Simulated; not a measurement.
# CH7GeOP, SMILES C[O][GeH2][PH2]: a single point in a Gaussian basis

Computed with the Python package of the program (0.2.0).

The cells in order, each with its output:

```python
import dft
```

```python
SETTINGS = {
    'basis': 'def2-SVPD',
    'functional': 'blyp',
    'vdw': 'd4',
}
```

```python
GEOMETRY = '''
C    -1.27710    0.76070   -0.53740
O    -0.23560    1.16410    0.25210
Ge    0.34080   -0.32220    1.04930
P     2.04260   -1.30110   -0.24550
H    -1.69300    1.70500   -1.08840
H    -1.02960    0.08520   -1.33030
H    -2.13550    0.41320    0.07260
H    -0.74430   -1.30900    1.31060
H     1.00930    0.07900    2.46700
H     2.64450   -0.05630   -0.50720
H     1.14320   -1.27560   -1.42220
'''
```

```python
mol = dft.Crystal.molecule()
for line in GEOMETRY.strip().splitlines():
    symbol, *xyz = line.split()
    mol = mol.atom(symbol, [float(v) for v in xyz])
```

```python
setup = (
    mol.calculation()
    .basis(gaussian=SETTINGS['basis'])
    .functional(SETTINGS['functional'], dispersion=SETTINGS['vdw'])
)
rep = setup.session().plan(threads=1).execute().report
```

```python
print(f'E = {rep["free_energy_ev"]:.6f} eV = {rep["free_energy_ev"] / 27.211386246:.7f} Ha')
print('converged:', rep['converged'], ' doubts:', rep['published_state_doubts'] or 'none')
```

    E = -68993.302844 eV = -2535.4571142 Ha
    converged: True  doubts: none

Notes:
- Total energies depend on the basis set; only differences at equal settings carry meaning.
- The geometry is a force-field or estimated start, not a minimum of this method, and the basis set is short of its limit.
- The whole script took 6.6 s on 1 thread of Arm Neoverse V1, with other jobs on the host, peak memory 0.27 GiB.
